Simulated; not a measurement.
# BaInHg6: a trial structure relaxed, part 2 of 3

Where does BaInHg6 go from the start given, ZrTiF6 type (Fm-3m, No. 225)?

DFT PBE, scalar-relativistic, plane waves, PAW. Earlier steps stand in the parts before.

### 4 Relaxing cell and atoms

The input, input.yaml:

```yaml
crystal:
  lattice:
    - [0.0, 6.5303902317, 6.5303902317]
    - [6.5303902317, 0.0, 6.5303902317]
    - [6.5303902317, 6.5303902317, 0.0]
  atoms:
    - { symbol: Ba, position: [0.5, 0.5, 0.5] }
    - { symbol: In, position: [0.0, 0.0, 0.0] }
    - { symbol: Hg, position: [0.230879994, 0.230879994, 0.769120006] }
    - { symbol: Hg, position: [0.769120006, 0.769120006, 0.230879994] }
    - { symbol: Hg, position: [0.769120006, 0.230879994, 0.230879994] }
    - { symbol: Hg, position: [0.230879994, 0.769120006, 0.769120006] }
    - { symbol: Hg, position: [0.230879994, 0.769120006, 0.230879994] }
    - { symbol: Hg, position: [0.769120006, 0.230879994, 0.769120006] }
basis:
  ecutwfc: 420
kpoints:
  mp_grid: { grid: [6, 6, 6] }
hamiltonian:
  xc: pbe
scf:
  occupations: { method: gaussian, width: 0.1 }
output:
  forces: true
  stress: true
  eigenvalues: true
relax:
  adjacent_minimum: "off"
  f_tol: 0.01
  max_steps: 80
  cell: { stress_tol: 0.05 }
```

Started as:

```sh
> dft run input.yaml --threads 1 --pin off --max-ram 2560MiB --backend cpu --events-out ev --progress --plain --runs-dir out
```

Log:

```text
Warning: RAYON_NUM_THREADS=1 ignored (pool sized by the plan → 1); use --threads N
Engine: dft, x86_64-unknown-linux-gnu
Pseudopotentials: kind: paw
Pseudopotential: Ba, paw, valence charge 10, recommended cutoff 420 eV (normal), Ba.paw
Pseudopotential: In, paw, valence charge 13, recommended cutoff 420 eV (normal), In.paw
Pseudopotential: Hg, paw, valence charge 20, recommended cutoff 420 eV (normal), Hg.paw
Functional definition: PBE
  parameter kappa = 0.804
  parameter beta = 0.06672455060314922
  exchange = pbe_x(kappa = kappa, mu = beta*pi^2/3)
  correlation = pbe_c(beta = beta)
Crystal: 8 atoms, lattice volume = 556.990 Å³
Basis set: ecut = 420 eV, 10969 PW (Γ), exchange–correlation on 128×128×128 points (8 copies of the dense FFT grid, shifted against one another)
Bands: 86, of which v1, the nominal top of the filled ones, is band 72 counted from 1 (71 counted from 0)
Symmetry: 48 space group operations
Space group: Fm-3m (ITA 225), of the structure as read, at distance tolerance 8.2e-5 Å
k-points: 16 of 216
Non-local potential: Ba, projectors of the file, l = 0: 3, l = 1: 2, l = 2: 2, l = 3: 2
Non-local potential: In, projectors of the file, l = 0: 2, l = 1: 2, l = 2: 2, l = 3: 2
Non-local potential: Hg, projectors of the file, l = 0: 3, l = 1: 2, l = 2: 2, l = 3: 1
PAW form: soft (Blöchl's): semilocal exchange-correlation on the pseudo side does not see the compensation charge
PAW one-centre angular grid: Ba, 194 points (default); XC on 64 Gauss nodes
PAW one-centre angular grid: In, 590 points (default); XC on 64 Gauss nodes
PAW one-centre angular grid: Hg, 590 points (default); XC on 64 Gauss nodes
Initial density: superposition of atomic densities (neutral atoms: chi_scale 0, normalization atom), corrected by the library's trained network
Initial wavefunctions: pseudopotential atomic-orbital guess
Functional: x = pbe(κ = 0.804, μ = 0.2195149727645171), c = pbe(β = 0.06672455060314922)
SCF iter   1: F=—  HF=-94427.282664 eV  |F-HF|=—  |Δ(HF+E_count)|=         —  Δρ=2.55e-3  dr2=1.99e-1  ethr=1.77e-3  ⟨swp⟩=10.5  Hψ=6201  notcnv=0
preconditioner: auto → LDOS  [metal: Δε(μ)=0.029 eV  Ē_g=9.547 eV  σ=0.100 eV  W_gap=0.16  n_scr=112 (ndim 8)  ℏωp=15.2 eV  f_vac=0.431  D(μ)=11.02/eV (n_scr^D=58)  β→1.0]
SCF iter   2: F=—  HF=-94427.257719 eV  |F-HF|=—  |Δ(HF+E_count)|=   2.49e-2  Δρ=1.77e-3  dr2=6.13e-2  ethr=1.39e-4  ⟨swp⟩=2.1  Hψ=2713  notcnv=0  defer=48
SCF iter   3: F=—  HF=-94427.254290 eV  |F-HF|=—  |Δ(HF+E_count)|=   3.43e-3  Δρ=1.97e-3  dr2=5.70e-2  ethr=4.29e-5  ⟨swp⟩=2.1  Hψ=2391  notcnv=0  defer=48
SCF iter   4: F=—  HF=-94427.243784 eV  |F-HF|=—  |Δ(HF+E_count)|=   1.05e-2  Δρ=7.71e-4  dr2=9.12e-3  ethr=3.99e-5  ⟨swp⟩=2.0  Hψ=2113  notcnv=0  defer=48
SCF iter   5: F=—  HF=-94427.243952 eV  |F-HF|=—  |Δ(HF+E_count)|=   1.68e-4  Δρ=5.59e-4  dr2=3.02e-3  ethr=6.37e-6  ⟨swp⟩=2.0  Hψ=2425  notcnv=0  defer=48
SCF iter   6: F=—  HF=-94427.243919 eV  |F-HF|=—  |Δ(HF+E_count)|=   3.22e-5  Δρ=2.41e-4  dr2=1.06e-3  ethr=2.11e-6  ⟨swp⟩=2.0  Hψ=2456  notcnv=0  defer=86
SCF iter   7: F=—  HF=-94427.243748 eV  |F-HF|=—  |Δ(HF+E_count)|=   1.71e-4  Δρ=9.40e-5  dr2=2.32e-4  ethr=7.41e-7  ⟨swp⟩=2.1  Hψ=2093  notcnv=0  defer=86
SCF iter   8: F=—  HF=-94427.243731 eV  |F-HF|=—  |Δ(HF+E_count)|=   1.75e-5  Δρ=5.79e-5  dr2=6.26e-5  ethr=1.62e-7  ⟨swp⟩=2.0  Hψ=2387  notcnv=0  defer=86
SCF iter   9: F=—  HF=-94427.244220 eV  |F-HF|=—  |Δ(HF+E_count)|=   4.90e-4  Δρ=3.87e-5  dr2=1.79e-5  ethr=4.38e-8  ⟨swp⟩=2.0  Hψ=2115  notcnv=0  defer=86
SCF iter  10: F=—  HF=-94427.244218 eV  |F-HF|=—  |Δ(HF+E_count)|=   2.22e-6  Δρ=6.81e-6  dr2=3.38e-7  ethr=1.25e-8  ⟨swp⟩=2.0  Hψ=2172  notcnv=0  defer=86
SCF iter  11: F=-94427.244218 eV  HF=-94427.244218 eV  |F-HF|=1.55e-8  |Δ(HF+E_count)|=   3.24e-7  Δρ=1.78e-6  dr2=1.64e-8  ethr=6.99e-11  ⟨swp⟩=12.4  Hψ=8023  notcnv=0
SCF 1 converged in 11 iterations: F = -94427.244218 eV  dr2 = 1.64e-8
relax step   1: F+E_penalty+E_count = -94427.24421844 eV  Δ(F+E_penalty+E_count) = +0.000e0 eV  max|allowed force component| = 2.702e-2 eV/Å  Δτ_max = 0.0000 Å  P = +0.044 GPa  Ω = 556.990 Å³  (11 SCF iters, dr2 threshold 1.00e-7 eV, accepted)
Crystal: 8 atoms, lattice volume = 557.827 Å³
Initial density: handed on by an earlier stage of this run
Initial wavefunctions: those handed on with the density
iter 1 solved again at ethr=1.31e-7 eV; its pass at ethr=3.10e-3 eV (dr2=1.88e-4 eV) is discarded
SCF iter   1: F=—  HF=-94427.244353 eV  |F-HF|=—  |Δ(HF+E_count)|=         —  Δρ=9.47e-5  dr2=1.65e-4  ethr=1.31e-7  ⟨swp⟩=2.9  Hψ=5870  notcnv=0
preconditioner: auto → LDOS  [metal: Δε(μ)=0.028 eV  Ē_g=9.513 eV  σ=0.100 eV  W_gap=0.16  n_scr=112 (ndim 8)  ℏωp=15.2 eV  f_vac=0.439  D(μ)=11.33/eV (n_scr^D=58)  β→1.0]
SCF iter   2: F=—  HF=-94427.244400 eV  |F-HF|=—  |Δ(HF+E_count)|=   4.66e-5  Δρ=8.90e-5  dr2=5.92e-5  ethr=1.15e-7  ⟨swp⟩=2.0  Hψ=2432  notcnv=0
SCF iter   3: F=—  HF=-94427.244337 eV  |F-HF|=—  |Δ(HF+E_count)|=   6.30e-5  Δρ=2.61e-5  dr2=1.64e-5  ethr=4.14e-8  ⟨swp⟩=2.0  Hψ=2511  notcnv=0
SCF iter   4: F=—  HF=-94427.244764 eV  |F-HF|=—  |Δ(HF+E_count)|=   4.27e-4  Δρ=1.44e-5  dr2=7.25e-6  ethr=1.15e-8  ⟨swp⟩=2.7  Hψ=2466  notcnv=0
SCF iter   5: F=—  HF=-94427.244763 eV  |F-HF|=—  |Δ(HF+E_count)|=   1.14e-6  Δρ=8.69e-6  dr2=1.88e-6  ethr=5.07e-9  ⟨swp⟩=2.8  Hψ=2140  notcnv=0
SCF iter   6: F=—  HF=-94427.244763 eV  |F-HF|=—  |Δ(HF+E_count)|=   2.84e-7  Δρ=4.20e-6  dr2=3.13e-7  ethr=1.31e-9  ⟨swp⟩=2.0  Hψ=1782  notcnv=0
SCF iter   7: F=—  HF=-94427.244763 eV  |F-HF|=—  |Δ(HF+E_count)|=   3.19e-9  Δρ=2.51e-6  dr2=6.65e-8  ethr=2.19e-10  ⟨swp⟩=2.1  Hψ=2444  notcnv=0
SCF iter   8: F=-94427.244763 eV  HF=-94427.244763 eV  |F-HF|=4.22e-10  |Δ(HF+E_count)|=   1.17e-8  Δρ=7.44e-7  dr2=6.90e-9  ethr=3.19e-11  ⟨swp⟩=5.5  Hψ=5125  notcnv=0
SCF 2 converged in 8 iterations: F = -94427.244763 eV  dr2 = 6.90e-9
relax step   2: F+E_penalty+E_count = -94427.24476264 eV  Δ(F+E_penalty+E_count) = -5.442e-4 eV  max|allowed force component| = 1.664e-2 eV/Å  Δτ_max = 0.0033 Å  P = +0.032 GPa  Ω = 557.827 Å³  energy of the carried Pulay correction = -7.971e-5 eV  (8 SCF iters, dr2 threshold 4.56e-8 eV, accepted)
Crystal: 8 atoms, lattice volume = 559.766 Å³
iter 1 solved again at ethr=5.33e-7 eV; its pass at ethr=3.10e-3 eV (dr2=7.62e-4 eV) is discarded
SCF iter   1: F=—  HF=-94427.244810 eV  |F-HF|=—  |Δ(HF+E_count)|=         —  Δρ=1.78e-4  dr2=6.60e-4  ethr=5.33e-7  ⟨swp⟩=2.3  Hψ=5991  notcnv=0
preconditioner: auto → LDOS  [metal: Δε(μ)=0.028 eV  Ē_g=9.508 eV  σ=0.100 eV  W_gap=0.16  n_scr=112 (ndim 8)  ℏωp=15.1 eV  f_vac=0.439  D(μ)=11.35/eV (n_scr^D=58)  β→1.0]
SCF iter   2: F=—  HF=-94427.244753 eV  |F-HF|=—  |Δ(HF+E_count)|=   5.70e-5  Δρ=1.80e-4  dr2=2.42e-4  ethr=4.62e-7  ⟨swp⟩=2.0  Hψ=2489  notcnv=0
SCF iter   3: F=—  HF=-94427.244696 eV  |F-HF|=—  |Δ(HF+E_count)|=   5.68e-5  Δρ=5.13e-5  dr2=7.23e-5  ethr=1.69e-7  ⟨swp⟩=2.0  Hψ=2465  notcnv=0
SCF iter   4: F=—  HF=-94427.244671 eV  |F-HF|=—  |Δ(HF+E_count)|=   2.51e-5  Δρ=3.30e-5  dr2=3.51e-5  ethr=5.05e-8  ⟨swp⟩=2.9  Hψ=2498  notcnv=0
SCF iter   5: F=—  HF=-94427.244666 eV  |F-HF|=—  |Δ(HF+E_count)|=   5.51e-6  Δρ=1.87e-5  dr2=7.80e-6  ethr=2.45e-8  ⟨swp⟩=2.9  Hψ=2319  notcnv=0
SCF iter   6: F=—  HF=-94427.245068 eV  |F-HF|=—  |Δ(HF+E_count)|=   4.02e-4  Δρ=8.42e-6  dr2=1.25e-6  ethr=5.46e-9  ⟨swp⟩=2.0  Hψ=2195  notcnv=0
SCF iter   7: F=—  HF=-94427.245068 eV  |F-HF|=—  |Δ(HF+E_count)|=   5.09e-8  Δρ=4.83e-6  dr2=2.89e-7  ethr=8.74e-10  ⟨swp⟩=2.1  Hψ=2357  notcnv=0
SCF iter   8: F=—  HF=-94427.245068 eV  |F-HF|=—  |Δ(HF+E_count)|=   5.23e-8  Δρ=1.81e-6  dr2=5.25e-8  ethr=2.02e-10  ⟨swp⟩=2.0  Hψ=2278  notcnv=0
SCF iter   9: F=-94427.245068 eV  HF=-94427.245068 eV  |F-HF|=9.63e-9  |Δ(HF+E_count)|=   6.40e-9  Δρ=1.01e-6  dr2=1.60e-8  ethr=1.21e-11  ⟨swp⟩=5.9  Hψ=5354  notcnv=0
SCF 3 converged in 9 iterations: F = -94427.245068 eV  dr2 = 1.60e-8
relax step   3: F+E_penalty+E_count = -94427.24506799 eV  Δ(F+E_penalty+E_count) = -3.054e-4 eV  max|allowed force component| = 1.147e-3 eV/Å  Δτ_max = 0.0056 Å  P = +0.007 GPa  Ω = 559.766 Å³  energy of the carried Pulay correction = -2.638e-4 eV  (9 SCF iters, dr2 threshold 1.73e-8 eV, accepted)
Initial wavefunctions: pseudopotential atomic-orbital guess (no wavefunctions were taken with the density)
iter 1 solved again at ethr=2.35e-6 eV; its pass at ethr=3.10e-3 eV (dr2=3.37e-3 eV) is discarded
SCF iter   1: F=—  HF=-94427.237897 eV  |F-HF|=—  |Δ(HF+E_count)|=         —  Δρ=1.03e-4  dr2=7.73e-6  ethr=2.35e-6  ⟨swp⟩=3.0  Hψ=9558  notcnv=0
eigensolver tolerance schedule: the retry pair's looser diagonalisation over-reported the residual by 434.35 of it (diagonalisation noise at 0.49 of the residual, at the tolerance the schedule requests for it); recorded, not acted on — ethr = c·dr2/N_el stays at c = 1.0e-1
preconditioner: auto → LDOS  [metal: Δε(μ)=0.028 eV  Ē_g=9.500 eV  σ=0.100 eV  W_gap=0.15  n_scr=112 (ndim 8)  ℏωp=15.1 eV  f_vac=0.439  D(μ)=11.34/eV (n_scr^D=58)  β→1.0]
SCF iter   2: F=—  HF=-94427.245357 eV  |F-HF|=—  |Δ(HF+E_count)|=   7.46e-3  Δρ=1.27e-5  dr2=4.54e-6  ethr=5.41e-9  ⟨swp⟩=3.9  Hψ=3139  notcnv=0
SCF iter   3: F=—  HF=-94427.245282 eV  |F-HF|=—  |Δ(HF+E_count)|=   7.46e-5  Δρ=9.91e-6  dr2=9.70e-7  ethr=3.17e-9  ⟨swp⟩=2.4  Hψ=1776  notcnv=0
SCF iter   4: F=—  HF=-94427.245348 eV  |F-HF|=—  |Δ(HF+E_count)|=   6.59e-5  Δρ=4.87e-6  dr2=4.32e-7  ethr=6.78e-10  ⟨swp⟩=2.7  Hψ=1888  notcnv=0
SCF iter   5: F=—  HF=-94427.245355 eV  |F-HF|=—  |Δ(HF+E_count)|=   6.44e-6  Δρ=1.14e-6  dr2=3.66e-8  ethr=3.02e-10  ⟨swp⟩=2.0  Hψ=1963  notcnv=0
SCF iter   6: F=—  HF=-94427.245355 eV  |F-HF|=—  |Δ(HF+E_count)|=   1.10e-7  Δρ=7.48e-7  dr2=1.53e-8  ethr=2.56e-11  ⟨swp⟩=2.2  Hψ=2355  notcnv=0
SCF iter   7: F=—  HF=-94427.245355 eV  |F-HF|=—  |Δ(HF+E_count)|=   4.93e-9  Δρ=5.03e-7  dr2=5.04e-9  ethr=1.07e-11  ⟨swp⟩=2.1  Hψ=2312  notcnv=0
SCF iter   8: F=—  HF=-94427.245355 eV  |F-HF|=—  |Δ(HF+E_count)|=   1.44e-9  Δρ=1.91e-7  dr2=5.70e-10  ethr=3.52e-12  ⟨swp⟩=2.0  Hψ=2219  notcnv=0
SCF iter   9: F=—  HF=-94427.245355 eV  |F-HF|=—  |Δ(HF+E_count)|=   1.92e-9  Δρ=8.08e-8  dr2=1.61e-10  ethr=1.00e-12  ⟨swp⟩=2.0  Hψ=1702  notcnv=0
SCF iter  10: F=-94427.245355 eV  HF=-94427.245355 eV  |F-HF|=2.91e-11  |Δ(HF+E_count)|=  2.91e-11  Δρ=4.10e-8  dr2=4.17e-11  ethr=1.00e-12  ⟨swp⟩=5.8  Hψ=5366  notcnv=0
SCF 4 converged in 10 iterations: F = -94427.245355 eV  dr2 = 4.17e-11
relax step   4: F+E_penalty+E_count = -94427.24535465 eV  Δ(F+E_penalty+E_count) = -2.867e-4 eV  max|allowed force component| = 1.176e-3 eV/Å  Δτ_max = 0.0000 Å  P = +0.006 GPa  Ω = 559.766 Å³  stress off target by 6.40e-3 GPa  SCF on the basis re-selected at this cell (its energy is not comparable with the rows above)  (10 SCF iters)
basis re-selected at this cell: Δ(F+E_penalty+E_count) = -2.867e-4 eV, ΔP = -0.000 GPa vs the last step (what re-selecting the basis moved, of the pressure what is left beyond the Pulay correction that the steps carried, after the strain that the cell walked since its last selection, with what the two solves' SCF thresholds leave and, on support functions, any second-order correction that the steps lacked; it is no measure of the basis error at this ecutwfc). This SCF's stress stands 6.40e-3 GPa from its target on what of the cell is left free (relax.cell.stress_tol is 5.00e-2 GPa) and its largest allowed force component is 1.18e-3 eV/Å (relax.f_tol is 1.00e-2 eV/Å): within both
SCF converged after 10 iterations
Free energy (F): -94427.245355 eV
Harris-Foulkes:  -94427.245355 eV  (|F-HF|=2.91e-11)
Internal energy: -94427.188715 eV  (E = F + TS)
E sigma→0 (E₀):  -94427.217035 eV
Entropy (-TS):   -0.056640 eV (-7.080 meV/atom)
Fermi energy:    3.248510 eV
--- Per-component energies (eV) ---
  E_band       = -3975.977709
  E_kinetic    = 4038.815463
  E_local      = -30359.983298  (includes V_loc(G=0)·N_el)
  E_nonlocal   = 857.070669
  E_hartree    = 13147.258656
  E_xc         = -1702.939777
  E_vxc        = -1802.733165  (∫ρ·V_xc dr)
  E_paw        = -69052.505166  (= ΣΔE_a)
  E_vpaw       = -3003.670159  (= ΣTr[D̂ρ^β])
  E_aug_tail   = 0.005571  (compensation charges beyond the density's cutoff)
  E_ewald      = -11354.910833
  E_smearing   = -0.056640  (= −TS)
  E_closure    = 0.000000  (closes the sum)
  Σ components = -94427.245355   (vs F -94427.245355, Δ=0.00e0)
--- Forces (eV/Å), atoms counted from 1 ---
  atom   1  Ba     0.00000000    -0.00000000     0.00000000
  atom   2  In     0.00000000    -0.00000000    -0.00000000
  atom   3  Hg     0.00000000    -0.00000000    -0.00117564
  atom   4  Hg    -0.00000000    -0.00000000     0.00117564
  atom   5  Hg    -0.00117564     0.00000000     0.00000000
  atom   6  Hg     0.00117564    -0.00000000    -0.00000000
  atom   7  Hg     0.00000000    -0.00117564     0.00000000
  atom   8  Hg    -0.00000000     0.00117564    -0.00000000
  max |Σ_I F_I| component: 9.32e-18 eV/Å
--- Stress (GPa, compression-positive) ---
        0.006401      -0.000000      -0.000000
       -0.000000       0.006401      -0.000000
       -0.000000      -0.000000       0.006401
  P = ⅓ Tr σ = 0.0064 GPa (0.064 kbar)
--- Band table (eV; the first three rows and the last of 16) ---
  k-point 0: bands = ["-111.8842", "-111.8842", "-111.8842", "-111.8842", "-111.8842", "-111.8842", "-60.3429", "-60.3428", "-60.3428", "-60.3428", "-60.3427", "-60.3427", "-60.3206", "-60.3206", "-60.3206", "-60.3206", "-60.3206", "-60.3206", "-60.3205", "-60.3205", "-60.3205", "-60.3205", "-60.3205", "-60.3205", "-25.8471", "-11.4172", "-11.4172", "-11.3532", "-11.3532", "-11.3532", "-11.0576", "-11.0576", "-11.0576", "-4.5344", "-3.9164", "-3.9164", "-3.9164", "-3.8499", "-3.8499", "-3.8499", "-3.7998", "-3.7998", "-3.7760", "-3.7760", "-3.7760", "-3.7711", "-3.7711", "-3.7711", "-3.7404", "-3.7349", "-3.7349", "-3.6908", "-3.6908", "-3.6908", "-3.6746", "-3.6746", "-3.6705", "-3.6705", "-3.6705", "-3.6571", "-3.6571", "-3.6571", "-3.6366", "-2.7729", "-0.9467", "-0.9467", "-0.9467", "-0.3889", "-0.3889", "0.1470", "3.2427", "3.2427", "3.2427", "3.5113", "3.5113", "3.5113", "5.1098", "5.1098", "5.6413", "6.2464", "6.2464", "6.2464", "6.3276", "6.3276", "6.3276", "6.3888"]
  k-point 1: bands = ["-111.8842", "-111.8842", "-111.8842", "-111.8842", "-111.8842", "-111.8842", "-60.3429", "-60.3428", "-60.3428", "-60.3428", "-60.3427", "-60.3427", "-60.3206", "-60.3206", "-60.3206", "-60.3206", "-60.3206", "-60.3206", "-60.3205", "-60.3205", "-60.3205", "-60.3205", "-60.3205", "-60.3205", "-25.8471", "-11.4173", "-11.4173", "-11.3532", "-11.3532", "-11.3532", "-11.0576", "-11.0574", "-11.0574", "-4.5220", "-3.9298", "-3.9298", "-3.9288", "-3.8440", "-3.8440", "-3.8438", "-3.7890", "-3.7890", "-3.7772", "-3.7772", "-3.7767", "-3.7705", "-3.7656", "-3.7656", "-3.7383", "-3.7326", "-3.7326", "-3.6930", "-3.6902", "-3.6902", "-3.6755", "-3.6755", "-3.6750", "-3.6750", "-3.6742", "-3.6622", "-3.6622", "-3.6568", "-3.6389", "-2.7597", "-1.0906", "-0.9629", "-0.9629", "-0.3727", "-0.3727", "0.3632", "3.0631", "3.2201", "3.2201", "3.5844", "3.6071", "3.6071", "5.1635", "5.1635", "5.4732", "5.7424", "5.7424", "6.0768", "6.4064", "6.4864", "6.5263", "6.5263"]
  k-point 2: bands = ["-111.8842", "-111.8842", "-111.8842", "-111.8842", "-111.8842", "-111.8842", "-60.3429", "-60.3428", "-60.3428", "-60.3428", "-60.3427", "-60.3427", "-60.3206", "-60.3206", "-60.3206", "-60.3206", "-60.3206", "-60.3206", "-60.3205", "-60.3205", "-60.3205", "-60.3205", "-60.3205", "-60.3205", "-25.8471", "-11.4176", "-11.4176", "-11.3532", "-11.3532", "-11.3532", "-11.0577", "-11.0569", "-11.0569", "-4.4955", "-3.9538", "-3.9509", "-3.9509", "-3.8314", "-3.8300", "-3.8300", "-3.7895", "-3.7871", "-3.7871", "-3.7676", "-3.7676", "-3.7574", "-3.7529", "-3.7529", "-3.7332", "-3.7271", "-3.7271", "-3.6983", "-3.6890", "-3.6890", "-3.6856", "-3.6856", "-3.6849", "-3.6783", "-3.6783", "-3.6732", "-3.6732", "-3.6562", "-3.6428", "-2.7309", "-1.3060", "-0.9929", "-0.9929", "-0.3427", "-0.3427", "0.7611", "2.7064", "3.1754", "3.1754", "3.8116", "3.8868", "3.8868", "4.7941", "4.9124", "4.9124", "5.6257", "5.6257", "6.4746", "6.6349", "6.6998", "6.8497", "6.8497"]
  k-point 15: bands = ["-111.8842", "-111.8842", "-111.8842", "-111.8842", "-111.8842", "-111.8842", "-60.3429", "-60.3428", "-60.3428", "-60.3428", "-60.3427", "-60.3427", "-60.3206", "-60.3206", "-60.3206", "-60.3206", "-60.3205", "-60.3205", "-60.3205", "-60.3205", "-60.3205", "-60.3205", "-60.3205", "-60.3205", "-25.8471", "-11.4175", "-11.4172", "-11.3532", "-11.3532", "-11.3532", "-11.0576", "-11.0576", "-11.0572", "-4.5159", "-3.9504", "-3.9191", "-3.9181", "-3.8353", "-3.8127", "-3.8018", "-3.7984", "-3.7800", "-3.7734", "-3.7698", "-3.7685", "-3.7623", "-3.7574", "-3.7574", "-3.7299", "-3.7261", "-3.7222", "-3.7146", "-3.7046", "-3.6953", "-3.6943", "-3.6920", "-3.6812", "-3.6811", "-3.6794", "-3.6756", "-3.6750", "-3.6719", "-3.6523", "-2.6974", "-1.1895", "-1.0677", "-1.0319", "-0.6780", "-0.3485", "0.8553", "3.0652", "3.5382", "3.6265", "3.7130", "4.1048", "4.5526", "4.7892", "4.9957", "5.1532", "5.1789", "5.2509", "5.3424", "5.6046", "5.7264", "5.9001", "6.2795"]
--- Relaxed structure (3 steps of the walk, 3 accepted, 1 SCFs on fresh bases) ---
  F+E_penalty+E_count = -94427.24535465 eV   max|allowed force component| = 1.176e-3 eV/Å   (the final SCF, on the basis selected at the relaxed cell)
  cell:  # Å, volume = 559.7662 Å³
    - [3.5667604230269123e-34, 6.5412219499644335, 6.5412219499644335]
    - [6.5412219499644335, 5.350140634540369e-34, 6.5412219499644335]
    - [6.5412219499644335, 6.5412219499644335, 1.1846739976482246e-33]
  atoms:
    - { symbol: Ba, position: [0.5, 0.5, 0.5] }
    - { symbol: In, position: [-2.905421781135599e-20, -2.075301272239712e-20, 2.075301272239714e-20] }
    - { symbol: Hg, position: [0.231555477393639, 0.231555477393639, 0.768444522606361] }
    - { symbol: Hg, position: [0.7684445226063612, 0.7684445226063612, 0.2315554773936388] }
    - { symbol: Hg, position: [0.768444522606361, 0.23155547739363902, 0.23155547739363902] }
    - { symbol: Hg, position: [0.2315554773936388, 0.7684445226063612, 0.7684445226063612] }
    - { symbol: Hg, position: [0.23155547739363902, 0.768444522606361, 0.23155547739363902] }
    - { symbol: Hg, position: [0.7684445226063612, 0.2315554773936388, 0.7684445226063612] }
```

Run time: 3.1 min. Hardware: 1 thread of Oxide Virtual Turin-like (Zen 5), shared host; peak memory 1.1 GiB.

The steps of the relaxation:

| step | energy from step 1 (eV/cell) | largest force component (eV/Å) | pressure (GPa) | volume (Å³) |
| --- | --- | --- | --- | --- |
| 1 | 0.0000 | 0.0270 | 0.04 | 556.99 |
| 2 | -0.0005 | 0.0166 | 0.03 | 557.83 |
| 3 | -0.0008 | 0.0011 | 0.01 | 559.77 |
| 4 | -0.0011 | 0.0012 | 0.01 | 559.77 |

Step 1 is the start. Step 4 repeats the geometry before it on a plane-wave basis chosen anew for that cell, so its energy need not be comparable with the rows above.

Lengths and angles in the start's conventional setting:

|  | before | after | change |
| --- | --- | --- | --- |
| a (Å) | 13.061 | 13.082 | +0.2 % |
| b (Å) | 13.061 | 13.082 | +0.2 % |
| c (Å) | 13.061 | 13.082 | +0.2 % |
| volume (Å³/atom) | 69.62 | 69.97 | +0.5 % |
| shortest distance (Å) | 3.015 | 3.029 | +0.5 % |
| space group (0.01 Å) | Fm-3m | Fm-3m | same |

The run keeps the 48 symmetry operations of the start, so it could not have lowered the symmetry.

[end of part 2 of 3]
